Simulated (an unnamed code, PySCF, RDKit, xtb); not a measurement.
# C2H6ClSc: which of the isomers drawn lies lowest?, part 2 of 2

Which of a sample of isomers of C2H6ClSc is the most stable in the gas at 298.15 K, and what are its properties? The sample is small against all isomers, and the most stable one of this formula need not be in it. One structure proposed beforehand is put among the starts (marked given), to see whether the search confirms or beats it.

xtb, the unnamed code and PySCF; isolated molecules. The steps go on from the part before.

### 13 Free energies and the winner

Energies in kcal/mol from c522ar; G adds the thermal terms to the CCSD(T)/def2-SVP + MP2/def2-TZVPP - MP2/def2-SVP energy. The columns left of the relaxed level are at the tight-binding geometries, except for labels with r, relaxed at the screening level.

```tsv
label	SMILES	spin	r2SCAN-D4/def2-SVP	PBE0-D4/def2-SVP	HF/def2-SVP	MP2/def2-SVP	CCSD(T)/def2-SVP + MP2/def2-TZVPP - MP2/def2-SVP	G	share at equilibrium	T1
c522ar	[CH3][Sc]([CH3])[Cl] ‡	singlet	0.0	0.0	0.0	0.0	0.0	0.0	100.0 %	0.010
c896	[CH3][Sc]([CH3])[Cl] ‡	triplet	56.5	57.8	53.9	77.0	66.4	64.7	< 0.1 %	0.063
```

‡ marks the bonded skeleton alone, with all bonds drawn single: no Lewis structure was assigned that passes a check against the bond lengths.

Lowest found: c522ar, `[CH3][Sc]([CH3])[Cl]` ‡, a singlet of point group C2. Bond lengths: C1–Sc4 2.157 Å, C2–Sc4 2.157 Å, Cl3–Sc4 2.303 Å, C1–H5 1.107 Å, C1–H6 1.106 Å, C1–H7 1.107 Å, C2–H8 1.106 Å, C2–H9 1.107 Å, C2–H10 1.107 Å. Some angles: C1–Sc4–C2 116.2°, C1–Sc4–Cl3 121.9°, C2–Sc4–Cl3 121.9°, Sc4–C1–H5 111.7°, Sc4–C1–H6 112.1°, Sc4–C1–H7 111.5°, Sc4–C2–H8 112.0°, Sc4–C2–H9 111.5°, Sc4–C2–H10 111.8°, H5–C1–H6 107.6°.

```xyz
10

C    -0.9726    1.5227   -0.4084
C     1.1819   -1.1325    0.9033
Cl   -0.8917   -1.8788   -2.3142
Sc   -0.2298   -0.4937   -0.5976
H    -2.0764    1.5468   -0.3327
H    -0.5658    2.0330    0.4841
H    -0.7095    2.1367   -1.2910
H     1.4302   -0.3207    1.6117
H     0.7877   -1.9804    1.4957
H     2.1291   -1.4841    0.4521
```

‡ marks the bonded skeleton alone, with all bonds drawn single: no Lewis structure was assigned that passes a check against the bond lengths.

### 14 Density, orbitals and dipole (PBE0/def2-TZVPD)

Input file input.yaml:

```yaml
crystal:
  periodic: [false, false, false]
  atoms:
    - {symbol: C, position_ang: [-0.972617, 1.522746, -0.408440]}
    - {symbol: C, position_ang: [1.181938, -1.132498, 0.903302]}
    - {symbol: Cl, position_ang: [-0.891667, -1.878817, -2.314220]}
    - {symbol: Sc, position_ang: [-0.229814, -0.493711, -0.597570]}
    - {symbol: H, position_ang: [-2.076436, 1.546751, -0.332748]}
    - {symbol: H, position_ang: [-0.565786, 2.032984, 0.484086]}
    - {symbol: H, position_ang: [-0.709519, 2.136689, -1.291008]}
    - {symbol: H, position_ang: [1.430154, -0.320749, 1.611733]}
    - {symbol: H, position_ang: [0.787734, -1.980371, 1.495701]}
    - {symbol: H, position_ang: [2.129113, -1.484124, 0.452063]}
basis:
  gaussian:
    orbitals: def2-TZVPD
hamiltonian:
  xc: pbe0
output:
  forces: true
  orbitals: {seedname: orbitals}
```

Launch:

```sh
dft run input.yaml --threads 2 --pin off --max-ram 5220MiB --events-out events.jsonl --progress --plain --runs-dir runs
```

The log of the run (excerpt; [...] marks lines left out):

```text
Warning: RAYON_NUM_THREADS=2 ignored (pool sized by the plan → 2); use --threads N
Functional definition: PBE0
  name "PBE0"
[...]
1522 factors; their error is unknown
[...]
mean field -35385.54547170 eV, -1300.3948109009 hartree, gradient 2.3e-5 eV, S^2 0.000000; 0 other end points of the search recorded, 0 dependent functions left out
[...]
reference -35385.54552285 eV, -1300.3948127804 hartree; 28, 28 occupied and 194, 194 virtual orbitals, 1522 factors
[...]
Atom 5 at    -0.565786     2.032984     0.484086 Å, force    -0.114419    -0.100899    -0.224400 eV/Å
Atom 6 at    -0.709519     2.136689    -1.291008 Å, force    -0.073207    -0.124403     0.220657 eV/Å
Atom 7 at     1.430154    -0.320749     1.611733 Å, force    -0.042683    -0.215113    -0.158411 eV/Å
Atom 8 at     0.787734    -1.980371     1.495701 Å, force     0.114249     0.200309    -0.124783 eV/Å
Atom 9 at     2.129113    -1.484124     0.452063 Å, force    -0.214367     0.079836     0.131030 eV/Å
Dipole moment:     0.100333     0.217839     0.276100 e Å
```

Run time: 8.7 s. Hardware: 2 threads of Arm Neoverse V2, shared host; peak memory 0.65 GiB.

### 15 Frequencies after a tight-binding relaxation (GFN2-xTB)

Input file start.xyz:

```xyz
10
c522ar
C     -0.972617     1.522746    -0.408440
C      1.181938    -1.132498     0.903302
Cl    -0.891667    -1.878817    -2.314220
Sc    -0.229814    -0.493711    -0.597570
H     -2.076436     1.546751    -0.332748
H     -0.565786     2.032984     0.484086
H     -0.709519     2.136689    -1.291008
H      1.430154    -0.320749     1.611733
H      0.787734    -1.980371     1.495701
H      2.129113    -1.484124     0.452063
```

Launch:

```sh
xtb start.xyz --gfn 2 --ohess tight
```

The log of the run (excerpt; [...] marks lines left out):

```text
[...]
         ::                     SUMMARY                     ::
         :::::::::::::::::::::::::::::::::::::::::::::::::::::
         :: total energy             -12.909639179685 Eh    ::
         :: gradient norm              0.000296434011 Eh/a0 ::
         :: HOMO-LUMO gap              1.270778692319 eV    ::
         ::.................................................::
         :: SCC energy               -13.011723926068 Eh    ::
         :: -> isotropic ES            0.064714792921 Eh    ::
         :: -> anisotropic ES         -0.004471591599 Eh    ::
         :: -> anisotropic XC         -0.030338670468 Eh    ::
         :: -> dispersion             -0.004504707695 Eh    ::
         :: repulsion energy           0.102084746383 Eh    ::
         :: add. restraining           0.000000000000 Eh    ::
         :: total charge              -0.000000000034 e     ::
         :::::::::::::::::::::::::::::::::::::::::::::::::::::
[...]
          | TOTAL ENERGY              -12.909639179728 Eh   |
          | TOTAL ENTHALPY            -12.833357049518 Eh   |
          | TOTAL FREE ENERGY         -12.876497823075 Eh   |
          | GRADIENT NORM               0.000296191193 Eh/α |
[...]
```

### 16 Electronic excitations (TD-PBE0/def2-SVPD)

An in-house driver calls PySCF's response routines at TD-PBE0/def2-SVPD; it has no typed input.

The log of the run:

```text
coarse grid: 38952 points
cycle   1  E = -1299.5920611421  dE =  2.417e-01  |g| = 1.245e+00  |ddm| = 3.823e+00
cycle   2  E = -1299.5157259526  dE =  7.634e-02  |g| = 1.252e+00  |ddm| = 3.646e+00
cycle   3  E = -1300.0606020320  dE = -5.449e-01  |g| = 1.371e-01  |ddm| = 2.453e+00
cycle   4  E = -1300.0635373303  dE = -2.935e-03  |g| = 9.535e-02  |ddm| = 3.928e-01
cycle   5  E = -1300.0659899611  dE = -2.453e-03  |g| = 3.140e-02  |ddm| = 1.427e-01
cycle   6  E = -1300.0662651452  dE = -2.752e-04  |g| = 3.891e-03  |ddm| = 3.165e-02
cycle   7  E = -1300.0662692099  dE = -4.065e-06  |g| = 1.185e-03  |ddm| = 6.522e-03
final grid: 79432 points
cycle   8  E = -1300.0662245112  dE =  4.934e-07  |g| = 1.763e-03  |ddm| = 5.306e-03
cycle   9  E = -1300.0662225976  dE =  1.914e-06  |g| = 2.957e-03  |ddm| = 6.359e-03
cycle  10  E = -1300.0662255391  dE = -2.942e-06  |g| = 1.350e-04  |ddm| = 4.014e-03
cycle  11  E = -1300.0662255446  dE = -5.447e-09  |g| = 2.189e-05  |ddm| = 1.919e-04
cycle  12  E = -1300.0662255447  dE = -1.562e-10  |g| = 8.298e-06  |ddm| = 3.677e-05
converged SCF energy = -1300.0662255447

Static polarisability (au): isotropic 77.277, principal 57.701 86.603 87.528

Singlet excitations
state   eV       nm        f      main configurations
  1   3.1522    393.3   0.00170   H->L 0.98
  2   3.6855    336.4   0.00027   H-1->L 0.98
  3   3.7192    333.4   0.00000   H->L+1 0.99
  4   3.8007    326.2   0.00723   H->L+2 0.96
  5   4.2286    293.2   0.00000   H-1->L+2 0.99
  6   4.2373    292.6   0.00245   H-1->L+1 0.96
  7   4.6295    267.8   0.00484   H->L+3 0.97
  8   5.1944    238.7   0.00017   H-1->L+3 0.70, H->L+4 0.28

Triplet excitations (Tamm-Dancoff, eV): 2.9430 3.3892 3.4052
```

The roots found:

```tsv
excited state	energy (eV)	strength
1	3.152	0.0017
2	3.686	0.0003
3	3.719	0.0000
4	3.801	0.0072
5	4.229	0.0000
6	4.237	0.0024
7	4.630	0.0048
8	5.194	0.0002
```

### 17 NMR shieldings (GIAO PBE0/pcSseg-1)

An in-house driver calls PySCF's response routines at GIAO PBE0/pcSseg-1; it has no typed input.

The log of the run:

```text
coarse grid: 38952 points
cycle   1  E = -1299.8123226334  dE =  1.941e-01  |g| = 1.336e+00  |ddm| = 3.230e+00
cycle   2  E = -1299.7727272622  dE =  3.960e-02  |g| = 1.377e+00  |ddm| = 3.109e+00
cycle   3  E = -1300.2274985704  dE = -4.548e-01  |g| = 1.321e-01  |ddm| = 2.057e+00
cycle   4  E = -1300.2299567866  dE = -2.458e-03  |g| = 7.568e-02  |ddm| = 2.164e-01
cycle   5  E = -1300.2312977715  dE = -1.341e-03  |g| = 1.408e-02  |ddm| = 8.775e-02
cycle   6  E = -1300.2313449279  dE = -4.716e-05  |g| = 3.211e-03  |ddm| = 1.563e-02
cycle   7  E = -1300.2313470959  dE = -2.168e-06  |g| = 1.056e-03  |ddm| = 3.297e-03
final grid: 79432 points
cycle   8  E = -1300.2313461405  dE =  4.385e-07  |g| = 1.752e-03  |ddm| = 2.833e-03
cycle   9  E = -1300.2313444735  dE =  1.667e-06  |g| = 3.081e-03  |ddm| = 4.396e-03
cycle  10  E = -1300.2313469205  dE = -2.447e-06  |g| = 1.285e-04  |ddm| = 2.915e-03
cycle  11  E = -1300.2313469243  dE = -3.802e-09  |g| = 1.805e-05  |ddm| = 1.271e-04
cycle  12  E = -1300.2313469244  dE = -1.014e-10  |g| = 4.348e-06  |ddm| = 2.195e-05
converged SCF energy = -1300.2313469244

GIAO shielding tensors (ppm)
atom      isotropic    diamagn.    paramagn.     s11        s22        s33       span
  0 C      136.728     255.161    -118.433     97.579    118.586    194.020     96.440
  1 C      136.737     255.163    -118.425     97.580    118.606    194.025     96.445
  2 Cl     504.776    1150.239    -645.463    133.042    310.387   1070.900    937.858
  3 Sc    -156.232    1509.074   -1665.306  -1059.854    143.397    447.760   1507.615
  4 H       30.654      29.506       1.148     28.694     30.721     32.547      3.853
  5 H       30.283      30.778      -0.495     28.059     30.797     31.993      3.935
  6 H       30.683      29.510       1.173     28.657     30.749     32.643      3.986
  7 H       30.285      30.774      -0.490     28.059     30.797     31.999      3.940
  8 H       30.701      29.501       1.200     28.644     30.761     32.696      4.052
  9 H       30.637      29.495       1.142     28.710     30.709     32.492      3.782
```

Isotropic shieldings (absolute, not shifts):

```tsv
atoms	shielding (ppm)
C1	136.7
C2	136.7
Cl3	504.8
Sc4	-156.2
H5	30.65
H6	30.28
H7	30.68
H8	30.28
H9	30.70
H10	30.64
```

### 18 The cation at the same geometry (PBE0/def2-TZVPD)

input.yaml, as its differences from that of step 14:

```diff
@@ -14,8 +14,5 @@
 basis:
-  gaussian:
-    orbitals: def2-TZVPD
-hamiltonian:
-  xc: pbe0
-output:
-  forces: true
-  orbitals: {seedname: orbitals}
+  gaussian: {orbitals: def2-TZVPD}
+hamiltonian: {xc: {name: PBE0}}
+magnetization: {spin_polarized: true, initial_magnetization: 1}
+total_charge: 1
```

Launch:

```sh
dft run input.yaml --threads 2 --pin off --max-ram 5220MiB --events-out events.jsonl --progress --plain --runs-dir runs
```

The log of the run (excerpt; [...] marks lines left out):

```text
Warning: RAYON_NUM_THREADS=2 ignored (pool sized by the plan → 2); use --threads N
Functional definition: PBE0
  name "PBE0"
[...]
1522 factors; their error is unknown
[...]
mean field -35376.48601755 eV, -1300.0618821016 hartree, gradient 5.0e-5 eV, S^2 0.764506; 2 other end points of the search recorded, 0 dependent functions left out
reference -35376.48606251 eV, -1300.0618837538 hartree; 28, 27 occupied and 194, 195 virtual orbitals, 1522 factors
Total energy: -35376.48606251 eV, -1300.0618837538 hartree
```

Wall time 16 s (2 threads of Arm Neoverse V2, shared host); peak memory 0.82 GiB.

Difference from the parent: 9.06 eV.

### 19 The anion at the same geometry (PBE0/def2-TZVPD)

input.yaml, as its differences from that of step 18:

```diff
@@ -14,5 +14,11 @@
 basis:
-  gaussian: {orbitals: def2-TZVPD}
-hamiltonian: {xc: {name: PBE0}}
-magnetization: {spin_polarized: true, initial_magnetization: 1}
-total_charge: 1
+  gaussian:
+    orbitals: def2-TZVPD
+total_charge: -1
+magnetization:
+  spin_polarized: true
+  initial_magnetization: 1
+scf:
+  lower_state_search: "off"
+hamiltonian:
+  xc: pbe0
```

Launch:

```sh
dft run input.yaml --threads 2 --pin off --max-ram 5220MiB --events-out events.jsonl --progress --plain --runs-dir runs
```

The log of the run (excerpt; [...] marks lines left out):

```text
Warning: RAYON_NUM_THREADS=2 ignored (pool sized by the plan → 2); use --threads N
Functional definition: PBE0
  name "PBE0"
[...]
1522 factors; their error is unknown
[...]
mean field -35386.32735502 eV, -1300.4235445830 hartree, gradient 9.9e-6 eV, S^2 0.751550; 0 other end points of the search recorded, 0 dependent functions left out
reference -35386.32741195 eV, -1300.4235466750 hartree; 29, 28 occupied and 193, 194 virtual orbitals, 1522 factors
Total energy: -35386.32741195 eV, -1300.4235466750 hartree
Checks for a lower state left out: stability, starts, cluster_reference, orbital_swaps, neighbouring_geometries, increment
```

Wall time 7.8 s (2 threads of Arm Neoverse V2, shared host); peak memory 0.73 GiB.

Parent less the species with the added electron: 0.78 eV.

### 20 The triplet at the same geometry (PBE0/def2-TZVPD)

Input file input.yaml:

```yaml
basis:
  gaussian:
    orbitals: def2-TZVPD
crystal:
  periodic: [false, false, false]
  atoms:
    - symbol: C
      position_ang: [-0.972617, 1.522746, -0.408440]
    - symbol: C
      position_ang: [1.181938, -1.132498, 0.903302]
    - symbol: Cl
      position_ang: [-0.891667, -1.878817, -2.314220]
    - symbol: Sc
      position_ang: [-0.229814, -0.493711, -0.597570]
    - symbol: H
      position_ang: [-2.076436, 1.546751, -0.332748]
    - symbol: H
      position_ang: [-0.565786, 2.032984, 0.484086]
    - symbol: H
      position_ang: [-0.709519, 2.136689, -1.291008]
    - symbol: H
      position_ang: [1.430154, -0.320749, 1.611733]
    - symbol: H
      position_ang: [0.787734, -1.980371, 1.495701]
    - symbol: H
      position_ang: [2.129113, -1.484124, 0.452063]
magnetization:
  spin_polarized: true
  initial_magnetization: 2
hamiltonian:
  xc: {name: PBE0}
```

Launch:

```sh
dft run input.yaml --threads 2 --pin off --max-ram 5220MiB --events-out events.jsonl --progress --plain --runs-dir runs
```

The log of the run (excerpt; [...] marks lines left out):

```text
Warning: RAYON_NUM_THREADS=2 ignored (pool sized by the plan → 2); use --threads N
Functional definition: PBE0
  name "PBE0"
[...]
1522 factors; their error is unknown
[...]
mean field -35382.54678771 eV, -1300.2846112969 hartree, gradient 2.5e-5 eV, S^2 2.008380; 6 other end points of the search recorded, 0 dependent functions left out
reference -35382.54684635 eV, -1300.2846134519 hartree; 29, 27 occupied and 193, 195 virtual orbitals, 1522 factors
Total energy: -35382.54684635 eV, -1300.2846134519 hartree
```

Run time: 25 s. Hardware: 2 threads of Arm Neoverse V2, shared host; peak memory 0.85 GiB.

It lies 3.00 eV above the singlet.

### 21 What came out

This closing draws on all 2 parts.

| quantity | value |
| --- | --- |
| lowest structure found | [CH3][Sc]([CH3])[Cl] ‡, singlet, C2 |
| next finalist | [CH3][Sc]([CH3])[Cl] ‡, triplet, 64.7 kcal/mol higher in G |
| share at equilibrium, among the finalists | 100.0 % |
| funnel | 9 starts, 4 minima at GFN2-xTB, 4 screening runs, 1 rescued, 3 relaxed, 2 ranked |
| harmonic wavenumbers, lowest and highest (PBE0-D4/def2-SVP) | 19 and 3118 cm⁻¹ |
| rotational constants, same geometry | 0.1486, 0.07785, 0.05208 cm⁻¹ |
| dipole moment (PBE0/def2-TZVPD) | 1.76 D |
| HOMO energy (PBE0/def2-TZVPD) | -7.18 eV |
| LUMO energy (PBE0/def2-TZVPD) | -2.24 eV |
| HOMO–LUMO gap (PBE0/def2-TZVPD) | 4.94 eV |
| lowest excitation (TD-PBE0/def2-SVPD) | 3.15 eV (f = 0.002) |
| lowest triplet excitation, same level, Tamm-Dancoff | 2.94 eV |
| vertical ionisation energy | 9.06 eV |
| vertical electron affinity | 0.78 eV |
| vertical triplet less singlet | +3.00 eV |

What this shows: The search ends on `[CH3][Sc]([CH3])[Cl]` ‡. A large T1 diagnostic among the finalists warns that one reference determinant may not suffice. It concerns: the finalist [CH3][Sc]([CH3])[Cl] ‡ (triplet). The structure proposed beforehand is the winner. Lowest found is not proven lowest: the search is finite, and each finalist counts with one conformer. Only 1 drawn pattern was tried, so whole families of isomers are missing, and the result ranks this sample alone.

‡ marks the bonded skeleton alone, with all bonds drawn single: no Lewis structure was assigned that passes a check against the bond lengths.
